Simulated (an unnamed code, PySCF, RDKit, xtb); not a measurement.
# InSiNH3OF: a search for the lowest isomer, part 2 of 2

Task: start from the formula InSiNH3OF, draw up candidate structures, narrow them down in stages, and characterise the one that lies lowest at 298.15 K.

xtb, the unnamed code and PySCF; isolated molecules. Earlier steps stand in the parts before.

## 10. Last filter: a higher level

Single points at CCSD(T)/def2-SVP + MP2/def2-TZVPP - MP2/def2-SVP on the refined geometries decide the order.

c941, CCSD(T)/def2-SVP:

input.yaml reads:

```yaml
crystal:
  periodic: [false, false, false]
  atoms:
    - {symbol: F, position_ang: [-0.418605, -0.946659, -2.047108]}
    - {symbol: In, position_ang: [-1.742615, 0.936568, 1.309535]}
    - {symbol: N, position_ang: [0.693745, 0.832030, -0.414850]}
    - {symbol: O, position_ang: [-1.075100, -0.962993, 0.581635]}
    - {symbol: Si, position_ang: [0.109602, -0.839754, -0.506502]}
    - {symbol: H, position_ang: [0.833883, 1.304101, -1.307813]}
    - {symbol: H, position_ang: [1.187034, -1.847006, -0.350926]}
    - {symbol: H, position_ang: [1.510158, 1.007595, 0.169968]}
basis:
  gaussian:
    orbitals: def2-SVP
correlation:
  method: ccsd_t
  frozen_orbitals: {"N": 1, Si: 5, O: 1, F: 1, H: 0, In: 4}
```

Launch:

```bash
$ dft run input.yaml --threads 2 --pin off --max-ram 4350MiB --events-out events.jsonl --progress --plain --runs-dir runs
```

What it wrote (excerpt; [...] marks lines left out):

```text
Warning: RAYON_NUM_THREADS=2 ignored (pool sized by the plan → 2); use --threads N
Functional definition: HF
  name "HF"
[...]
1055 factors; integrals over basis functions are off by at most 1.1e-3 eV
[...]
mean field -19280.86995722 eV, -708.5589018848 hartree, gradient 9.7e-7 eV, S^2 0.000000; 0 other end points of the search recorded, 0 dependent functions left out
12 core orbitals not correlated: weight in the atoms' cores, before any rotation towards them, 1.000 or more for the frozen orbitals, at most 0.000 for the correlated occupied ones
reference -19280.86995722 eV, -708.5589018848 hartree; 19, 19 occupied and 70, 70 virtual orbitals, 1055 factors
second order -19.14457133 eV of doubles, -0.00000000 eV of singles
cycle   1  -19.29868686 eV  change   -1.5e-1 eV  update   1.2e-1
[...]
cycle  10  -19.96874801 eV  change   -2.1e-5 eV  update   1.6e-5
perturbative correction -0.49510727 eV, -0.0181948566 hartree
Total energy: -19301.33381250 eV, -709.3109346955 hartree
```

Run time: 13 s. Hardware: 2 threads of Intel Xeon Platinum 8259CL at 2.50GHz (Skylake/Cascade Lake), shared host; peak memory 0.47 GiB.

## 11. c941 at MP2/def2-TZVPP

input.yaml: that of step 10 with these lines changed.

```diff
@@ -5,3 +5,3 @@
     - {symbol: In, position_ang: [-1.742615, 0.936568, 1.309535]}
-    - {symbol: N, position_ang: [0.693745, 0.832030, -0.414850]}
+    - {symbol: "N", position_ang: [0.693745, 0.832030, -0.414850]}
     - {symbol: O, position_ang: [-1.075100, -0.962993, 0.581635]}
@@ -12,6 +12,3 @@
 basis:
-  gaussian:
-    orbitals: def2-SVP
-correlation:
-  method: ccsd_t
-  frozen_orbitals: {"N": 1, Si: 5, O: 1, F: 1, H: 0, In: 4}
+  gaussian: {orbitals: def2-TZVPP}
+correlation: {method: mp2, frozen_orbitals: {"N": 1, Si: 5, O: 1, F: 1, H: 0, In: 4}}
```

Launch:

```bash
$ dft run input.yaml --threads 2 --pin off --max-ram 4350MiB --events-out events.jsonl --progress --plain --runs-dir runs
```

What it wrote (excerpt; [...] marks lines left out):

```text
Warning: RAYON_NUM_THREADS=2 ignored (pool sized by the plan → 2); use --threads N
Functional definition: HF
  name "HF"
[...]
1564 factors; integrals over basis functions are off by at most 9.9e-4 eV
[...]
mean field -19292.07883520 eV, -708.9708205530 hartree, gradient 2.1e-6 eV, S^2 0.000000; 0 other end points of the search recorded, 0 dependent functions left out
12 core orbitals not correlated: weight in the atoms' cores, before any rotation towards them, 1.000 or more for the frozen orbitals, at most 0.000 for the correlated occupied ones
reference -19292.07883520 eV, -708.9708205530 hartree; 19, 19 occupied and 196, 196 virtual orbitals, 1564 factors
second order -29.71838114 eV of doubles, -0.00000000 eV of singles
Total energy: -19321.79721634 eV, -710.0629509160 hartree
```

Wall time 8.7 s (2 threads of Intel Xeon Platinum 8259CL at 2.50GHz (Skylake/Cascade Lake), shared host); peak memory 0.6 GiB.

## 12. c572a at CCSD(T)/def2-SVP

input.yaml reads:

```yaml
crystal:
  periodic: [false, false, false]
  atoms:
    - {symbol: F, position_ang: [3.036626, 1.678587, 2.210750]}
    - {symbol: In, position_ang: [4.647638, 2.174679, -0.809353]}
    - {symbol: N, position_ang: [0.763126, 0.568978, 1.035606]}
    - {symbol: O, position_ang: [3.194530, 0.799563, -0.240920]}
    - {symbol: Si, position_ang: [2.468405, 0.511751, 1.186832]}
    - {symbol: H, position_ang: [0.320497, 1.220827, 0.396487]}
    - {symbol: H, position_ang: [0.149395, 0.310906, 1.801089]}
    - {symbol: H, position_ang: [2.842249, -0.761074, 1.849992]}
basis:
  gaussian:
    orbitals: def2-SVP
correlation:
  method: ccsd_t
  frozen_orbitals: {"N": 1, Si: 5, O: 1, F: 1, H: 0, In: 4}
```

Launch:

```bash
$ dft run input.yaml --threads 2 --pin off --max-ram 4350MiB --events-out events.jsonl --progress --plain --runs-dir runs
```

What it wrote (excerpt; [...] marks lines left out):

```text
Warning: RAYON_NUM_THREADS=2 ignored (pool sized by the plan → 2); use --threads N
Functional definition: HF
  name "HF"
[...]
1056 factors; integrals over basis functions are off by at most 9.3e-4 eV
[...]
mean field -19280.98984745 eV, -708.5633077695 hartree, gradient 2.9e-6 eV, S^2 0.000000; 0 other end points of the search recorded, 0 dependent functions left out
12 core orbitals not correlated: weight in the atoms' cores, before any rotation towards them, 1.000 or more for the frozen orbitals, at most 0.000 for the correlated occupied ones
reference -19280.98984745 eV, -708.5633077695 hartree; 19, 19 occupied and 70, 70 virtual orbitals, 1056 factors
second order -18.98543134 eV of doubles, -0.00000000 eV of singles
cycle   1  -19.18294240 eV  change   -2.0e-1 eV  update   1.2e-1
[...]
cycle  10  -19.84010894 eV  change   -2.4e-5 eV  update   1.4e-5
perturbative correction -0.46847325 eV, -0.0172160745 hartree
Total energy: -19301.29842965 eV, -709.3096343995 hartree
```

Wall time 12 s (2 threads of Intel Xeon Platinum 8259CL at 2.50GHz (Skylake/Cascade Lake), shared host); peak memory 0.47 GiB.

## 13. Free energies and the winner

Energies in kcal/mol from c572a; G adds the thermal terms to the CCSD(T)/def2-SVP + MP2/def2-TZVPP - MP2/def2-SVP energy.

```
label                    SMILES     spin  B3LYP-D3(BJ)/def2-SVP  HF/def2-SVP  MP2/def2-SVP  CCSD(T)/def2-SVP + MP2/def2-TZVPP - MP2/def2-SVP     G  share at equilibrium     T1
c572a  [NH2][SiH]([F])[O][In] ‡  singlet                    0.0          0.0           0.0                                               0.0   0.0                91.1 %  0.013
 c941  [NH2][SiH]([F])[O][In] ‡  singlet                   -0.8          2.8          -0.9                                               0.0   1.4                 8.9 %  0.014
c588b  [OH][SiH]([F])[NH][In] ‡  singlet                   11.2         13.4          10.9                                              10.8  11.7               < 0.1 %  0.013
```

‡ marks the bonded skeleton alone, with all bonds drawn single: no Lewis structure was assigned that passes a check against the bond lengths.

Lowest found: c572a, `[NH2][SiH]([F])[O][In]` ‡, a singlet of point group C1. Bond lengths: In2–O4 2.080 Å, F1–Si5 1.653 Å, N3–Si5 1.713 Å, O4–Si5 1.627 Å, N3–H6 1.015 Å, N3–H7 1.015 Å, Si5–H8 1.483 Å. Angles: In2–O4–Si5 131.9°, F1–Si5–N3 111.9°, F1–Si5–O4 105.4°, N3–Si5–O4 111.2°, F1–Si5–H8 104.0°, N3–Si5–H8 108.6°, O4–Si5–H8 115.6°, Si5–N3–H6 120.8°, Si5–N3–H7 121.8°, H6–N3–H7 112.0°.

```xyz
8

F     3.0366    1.6786    2.2107
In    4.6476    2.1747   -0.8094
N     0.7631    0.5690    1.0356
O     3.1945    0.7996   -0.2409
Si    2.4684    0.5118    1.1868
H     0.3205    1.2208    0.3965
H     0.1494    0.3109    1.8011
H     2.8422   -0.7611    1.8500
```

‡ marks the bonded skeleton alone, with all bonds drawn single: no Lewis structure was assigned that passes a check against the bond lengths.

## 14. Density, orbitals and dipole (PBE0/def2-TZVPD)

input.yaml reads:

```yaml
crystal:
  periodic: [false, false, false]
  atoms:
    - {symbol: F, position_ang: [3.036626, 1.678587, 2.210750]}
    - {symbol: In, position_ang: [4.647638, 2.174679, -0.809353]}
    - {symbol: "N", position_ang: [0.763126, 0.568978, 1.035606]}
    - {symbol: O, position_ang: [3.194530, 0.799563, -0.240920]}
    - {symbol: Si, position_ang: [2.468405, 0.511751, 1.186832]}
    - {symbol: H, position_ang: [0.320497, 1.220827, 0.396487]}
    - {symbol: H, position_ang: [0.149395, 0.310906, 1.801089]}
    - {symbol: H, position_ang: [2.842249, -0.761074, 1.849992]}
basis:
  gaussian: {orbitals: def2-TZVPD}
total_charge: 0
hamiltonian: {xc: {name: PBE0}}
output: {forces: true, orbitals: {seedname: orbitals}}
```

Launch:

```bash
$ dft run input.yaml --threads 2 --pin off --max-ram 4350MiB --events-out events.jsonl --progress --plain --runs-dir runs
```

What it wrote (excerpt; [...] marks lines left out):

```text
Warning: RAYON_NUM_THREADS=2 ignored (pool sized by the plan → 2); use --threads N
Functional definition: PBE0
  name "PBE0"
[...]
1522 factors; their error is unknown
[...]
mean field -19353.11123496 eV, -711.2137198748 hartree, gradient 5.3e-5 eV, S^2 0.000000; 0 other end points of the search recorded, 0 dependent functions left out
[...]
reference -19353.11127749 eV, -711.2137214379 hartree; 31, 31 occupied and 212, 212 virtual orbitals, 1522 factors
[...]
Atom 3 at     3.194530     0.799563    -0.240920 Å, force    -0.212607     0.001657     0.710478 eV/Å
Atom 4 at     2.468405     0.511751     1.186832 Å, force     0.351623     0.757857    -0.398013 eV/Å
Atom 5 at     0.320497     1.220827     0.396487 Å, force     0.143593    -0.229943     0.227857 eV/Å
Atom 6 at     0.149395     0.310906     1.801089 Å, force     0.221103     0.102333    -0.259039 eV/Å
Atom 7 at     2.842249    -0.761074     1.849992 Å, force    -0.022421     0.086358    -0.029584 eV/Å
Dipole moment:     0.137291     0.309832    -0.356558 e Å
```

Wall time 13 s (2 threads of Intel Xeon Platinum 8259CL at 2.50GHz (Skylake/Cascade Lake), shared host); peak memory 0.79 GiB.

## 15. Frequencies after a tight-binding relaxation (GFN2-xTB)

start.xyz reads:

```xyz
8
c572a
F      3.036626     1.678587     2.210750
In     4.647638     2.174679    -0.809353
N      0.763126     0.568978     1.035606
O      3.194530     0.799563    -0.240920
Si     2.468405     0.511751     1.186832
H      0.320497     1.220827     0.396487
H      0.149395     0.310906     1.801089
H      2.842249    -0.761074     1.849992
```

Launch:

```bash
$ xtb start.xyz --gfn 2 --ohess tight
```

What it wrote (excerpt; [...] marks lines left out):

```text
[...]
         ::                     SUMMARY                     ::
         :::::::::::::::::::::::::::::::::::::::::::::::::::::
         :: total energy             -16.413588887662 Eh    ::
         :: gradient norm              0.000309409665 Eh/a0 ::
         :: HOMO-LUMO gap              5.150383441416 eV    ::
         ::.................................................::
         :: SCC energy               -16.506514449392 Eh    ::
         :: -> isotropic ES            0.089073372836 Eh    ::
         :: -> anisotropic ES          0.004056414792 Eh    ::
         :: -> anisotropic XC          0.000017485670 Eh    ::
         :: -> dispersion             -0.005420522478 Eh    ::
         :: repulsion energy           0.092925561730 Eh    ::
         :: add. restraining           0.000000000000 Eh    ::
         :: total charge              -0.000000000000 e     ::
         :::::::::::::::::::::::::::::::::::::::::::::::::::::
[...]
          | TOTAL ENERGY              -16.413588887662 Eh   |
          | TOTAL ENTHALPY            -16.365389437440 Eh   |
          | TOTAL FREE ENERGY         -16.408019819969 Eh   |
          | GRADIENT NORM               0.000309409358 Eh/α |
[...]
```

## 16. Electronic excitations (TD-PBE0/def2-SVPD)

An in-house driver calls PySCF's response routines at TD-PBE0/def2-SVPD; it has no typed input.

What it wrote:

```text
coarse grid: 37520 points
cycle   1  E = -707.9622972650  dE = -1.813e+01  |g| = 2.537e+00  |ddm| = 1.426e+01
cycle   2  E = -620.8197370710  dE =  8.714e+01  |g| = 1.139e+01  |ddm| = 5.799e+01
cycle   3  E = -710.2250131805  dE = -8.941e+01  |g| = 1.595e+00  |ddm| = 5.754e+01
cycle   4  E = -710.7219940888  dE = -4.970e-01  |g| = 7.089e-01  |ddm| = 2.239e+00
cycle   5  E = -710.8156399139  dE = -9.365e-02  |g| = 2.696e-01  |ddm| = 1.076e+00
cycle   6  E = -710.8303701125  dE = -1.473e-02  |g| = 1.143e-01  |ddm| = 3.938e-01
cycle   7  E = -710.8328305417  dE = -2.460e-03  |g| = 4.049e-02  |ddm| = 1.653e-01
cycle   8  E = -710.8331168058  dE = -2.863e-04  |g| = 1.683e-02  |ddm| = 4.888e-02
cycle   9  E = -710.8331781008  dE = -6.130e-05  |g| = 5.870e-03  |ddm| = 2.636e-02
cycle  10  E = -710.8331848730  dE = -6.772e-06  |g| = 7.415e-04  |ddm| = 6.141e-03
final grid: 75896 points
cycle  11  E = -710.8332564821  dE =  1.288e-08  |g| = 1.025e-03  |ddm| = 3.630e-03
cycle  12  E = -710.8332560005  dE =  4.816e-07  |g| = 1.871e-03  |ddm| = 2.524e-03
cycle  13  E = -710.8332566813  dE = -6.807e-07  |g| = 2.006e-04  |ddm| = 1.554e-03
cycle  14  E = -710.8332566895  dE = -8.241e-09  |g| = 3.879e-05  |ddm| = 2.646e-04
cycle  15  E = -710.8332566898  dE = -2.492e-10  |g| = 4.686e-06  |ddm| = 3.988e-05
converged SCF energy = -710.8332566898

Static polarisability (au): isotropic 76.624, principal 65.835 69.792 94.247

Singlet excitations
state   eV       nm        f      main configurations
  1   4.8462    255.8   0.09506   H->L 0.96
  2   4.9495    250.5   0.10705   H->L+1 0.95
  3   5.3007    233.9   0.05560   H-1->L 0.98
  4   5.3505    231.7   0.06245   H-1->L+1 0.94
  5   5.5836    222.1   0.00740   H-2->L+1 0.93
  6   5.7269    216.5   0.03090   H-2->L 0.88
  7   6.3273    196.0   0.05713   H-3->L 0.95
  8   6.4231    193.0   0.13082   H-3->L+1 0.53, H->L+2 0.43

Triplet excitations (Tamm-Dancoff, eV): 3.6157 3.6585 5.1123
```

The roots found:

```
excited state  energy (eV)  strength
            1        4.846    0.0951
            2        4.949    0.1071
            3        5.301    0.0556
            4        5.351    0.0624
            5        5.584    0.0074
            6        5.727    0.0309
            7        6.327    0.0571
            8        6.423    0.1308
```

## 17. The cation at the same geometry (PBE0/def2-TZVPD)

input.yaml reads:

```yaml
crystal:
  periodic: [false, false, false]
  atoms:
    - symbol: F
      position_ang: [3.036626, 1.678587, 2.210750]
    - symbol: In
      position_ang: [4.647638, 2.174679, -0.809353]
    - symbol: "N"
      position_ang: [0.763126, 0.568978, 1.035606]
    - symbol: O
      position_ang: [3.194530, 0.799563, -0.240920]
    - symbol: Si
      position_ang: [2.468405, 0.511751, 1.186832]
    - symbol: H
      position_ang: [0.320497, 1.220827, 0.396487]
    - symbol: H
      position_ang: [0.149395, 0.310906, 1.801089]
    - symbol: H
      position_ang: [2.842249, -0.761074, 1.849992]
basis:
  gaussian:
    orbitals: def2-TZVPD
total_charge: 1
magnetization:
  spin_polarized: true
  initial_magnetization: 1
hamiltonian:
  xc: {name: PBE0}
```

Launch:

```bash
$ dft run input.yaml --threads 2 --pin off --max-ram 4350MiB --events-out events.jsonl --progress --plain --runs-dir runs
```

What it wrote (excerpt; [...] marks lines left out):

```text
Warning: RAYON_NUM_THREADS=2 ignored (pool sized by the plan → 2); use --threads N
Functional definition: PBE0
  name "PBE0"
[...]
1522 factors; their error is unknown
[...]
mean field -19344.03290214 eV, -710.8800972973 hartree, gradient 5.9e-5 eV, S^2 0.761411; 2 other end points of the search recorded, 0 dependent functions left out
reference -19344.03294213 eV, -710.8800987667 hartree; 31, 30 occupied and 212, 213 virtual orbitals, 1522 factors
Total energy: -19344.03294213 eV, -710.8800987667 hartree
```

It took 25 s on 2 threads of Intel Xeon Platinum 8259CL at 2.50GHz (Skylake/Cascade Lake), shared host; peak memory 0.96 GiB.

Difference from the parent: 9.08 eV.

## 18. The anion at the same geometry (PBE0/def2-TZVPD)

input.yaml reads:

```yaml
crystal:
  periodic: [false, false, false]
  atoms:
    - {symbol: F, position_ang: [3.036626, 1.678587, 2.210750]}
    - {symbol: In, position_ang: [4.647638, 2.174679, -0.809353]}
    - {symbol: N, position_ang: [0.763126, 0.568978, 1.035606]}
    - {symbol: O, position_ang: [3.194530, 0.799563, -0.240920]}
    - {symbol: Si, position_ang: [2.468405, 0.511751, 1.186832]}
    - {symbol: H, position_ang: [0.320497, 1.220827, 0.396487]}
    - {symbol: H, position_ang: [0.149395, 0.310906, 1.801089]}
    - {symbol: H, position_ang: [2.842249, -0.761074, 1.849992]}
basis:
  gaussian:
    orbitals: def2-TZVPD
magnetization:
  spin_polarized: true
  initial_magnetization: 1
hamiltonian:
  xc: pbe0
total_charge: -1
scf:
  lower_state_search: off
```

Launch:

```bash
$ dft run input.yaml --threads 2 --pin off --max-ram 4350MiB --events-out events.jsonl --progress --plain --runs-dir runs
```

What it wrote (excerpt; [...] marks lines left out):

```text
Warning: RAYON_NUM_THREADS=2 ignored (pool sized by the plan → 2); use --threads N
Functional definition: PBE0
  name "PBE0"
[...]
1522 factors; their error is unknown
[...]
mean field -19353.26269595 eV, -711.2192859636 hartree, gradient 9.5e-6 eV, S^2 0.754003; 0 other end points of the search recorded, 0 dependent functions left out
reference -19353.26273919 eV, -711.2192875527 hartree; 32, 31 occupied and 211, 212 virtual orbitals, 1522 factors
Total energy: -19353.26273919 eV, -711.2192875527 hartree
Checks for a lower state left out: stability, starts, cluster_reference, orbital_swaps, neighbouring_geometries, increment
```

Run time: 19 s. Hardware: 2 threads of Intel Xeon Platinum 8259CL at 2.50GHz (Skylake/Cascade Lake), shared host; peak memory 0.87 GiB.

Parent less the species with the added electron: 0.15 eV.

## 19. The triplet at the same geometry (PBE0/def2-TZVPD)

input.yaml: that of step 18 with these lines changed.

```diff
@@ -5,3 +5,3 @@
     - {symbol: In, position_ang: [4.647638, 2.174679, -0.809353]}
-    - {symbol: N, position_ang: [0.763126, 0.568978, 1.035606]}
+    - {symbol: "N", position_ang: [0.763126, 0.568978, 1.035606]}
     - {symbol: O, position_ang: [3.194530, 0.799563, -0.240920]}
@@ -14,9 +14,6 @@
     orbitals: def2-TZVPD
+hamiltonian:
+  xc: {name: PBE0}
 magnetization:
   spin_polarized: true
-  initial_magnetization: 1
-hamiltonian:
-  xc: pbe0
-total_charge: -1
-scf:
-  lower_state_search: off
+  initial_magnetization: 2
```

Launch:

```bash
$ dft run input.yaml --threads 2 --pin off --max-ram 4350MiB --events-out events.jsonl --progress --plain --runs-dir runs
```

What it wrote (excerpt; [...] marks lines left out):

```text
Warning: RAYON_NUM_THREADS=2 ignored (pool sized by the plan → 2); use --threads N
Functional definition: PBE0
  name "PBE0"
[...]
1522 factors; their error is unknown
[...]
mean field -19349.49816487 eV, -711.0809419982 hartree, gradient 3.4e-6 eV, S^2 2.005193; 3 other end points of the search recorded, 0 dependent functions left out
reference -19349.49821098 eV, -711.0809436925 hartree; 32, 30 occupied and 211, 213 virtual orbitals, 1522 factors
Total energy: -19349.49821098 eV, -711.0809436925 hartree
```

Wall time 72 s (2 threads of Intel Xeon Platinum 8259CL at 2.50GHz (Skylake/Cascade Lake), shared host); peak memory 1.4 GiB.

It lies 3.61 eV above the singlet.

## 20. Outcome

This closing draws on all 2 parts.

```
                                                        quantity                                                                                  value
                                          lowest structure found                                                  [NH2][SiH]([F])[O][In] ‡, singlet, C1
                                                   next finalist                            [NH2][SiH]([F])[O][In] ‡, singlet, 1.4 kcal/mol higher in G
                       share at equilibrium, among the finalists                                                                                 91.1 %
                                                          funnel  162 starts, 113 minima at GFN2-xTB, 10 screening runs, 3 rescued, 5 relaxed, 3 ranked
harmonic wavenumbers, lowest and highest (B3LYP-D3(BJ)/def2-SVP)                                                                       19 and 3676 cm⁻¹
                             rotational constants, same geometry                                                           0.203, 0.02943, 0.02718 cm⁻¹
                                 dipole moment (PBE0/def2-TZVPD)                                                                                 2.36 D
                                   HOMO energy (PBE0/def2-TZVPD)                                                                               -7.28 eV
                                   LUMO energy (PBE0/def2-TZVPD)                                                                               -1.61 eV
                                 HOMO–LUMO gap (PBE0/def2-TZVPD)                                                                                5.67 eV
                           lowest excitation (TD-PBE0/def2-SVPD)                                                                    4.85 eV (f = 0.095)
                    strongest of the states computed, same level                                                                    6.42 eV (f = 0.131)
             lowest triplet excitation, same level, Tamm-Dancoff                                                                                3.62 eV
                                      vertical ionisation energy                                                                                9.08 eV
                                      vertical electron affinity                                                                                0.15 eV
                                   vertical triplet less singlet                                                                               +3.61 eV
```

**Reading.** The lowest structure found is `[NH2][SiH]([F])[O][In]` ‡. The next finalist is drawn with the same bonds. At 1.4 kcal/mol the two aren't resolved. B3LYP-D3(BJ)/def2-SVP, HF/def2-SVP and MP2/def2-SVP already put its bonding pattern lowest among the structures in one piece. Spin-orbit coupling, which matters for elements this heavy, is left out. One minimum inside the window was never screened. Lowest found is not proven lowest: the search is finite, and each finalist counts with one conformer. Patterns outside the rules of the enumeration were met only by chance.

‡ marks the bonded skeleton alone, with all bonds drawn single: no Lewis structure was assigned that passes a check against the bond lengths.
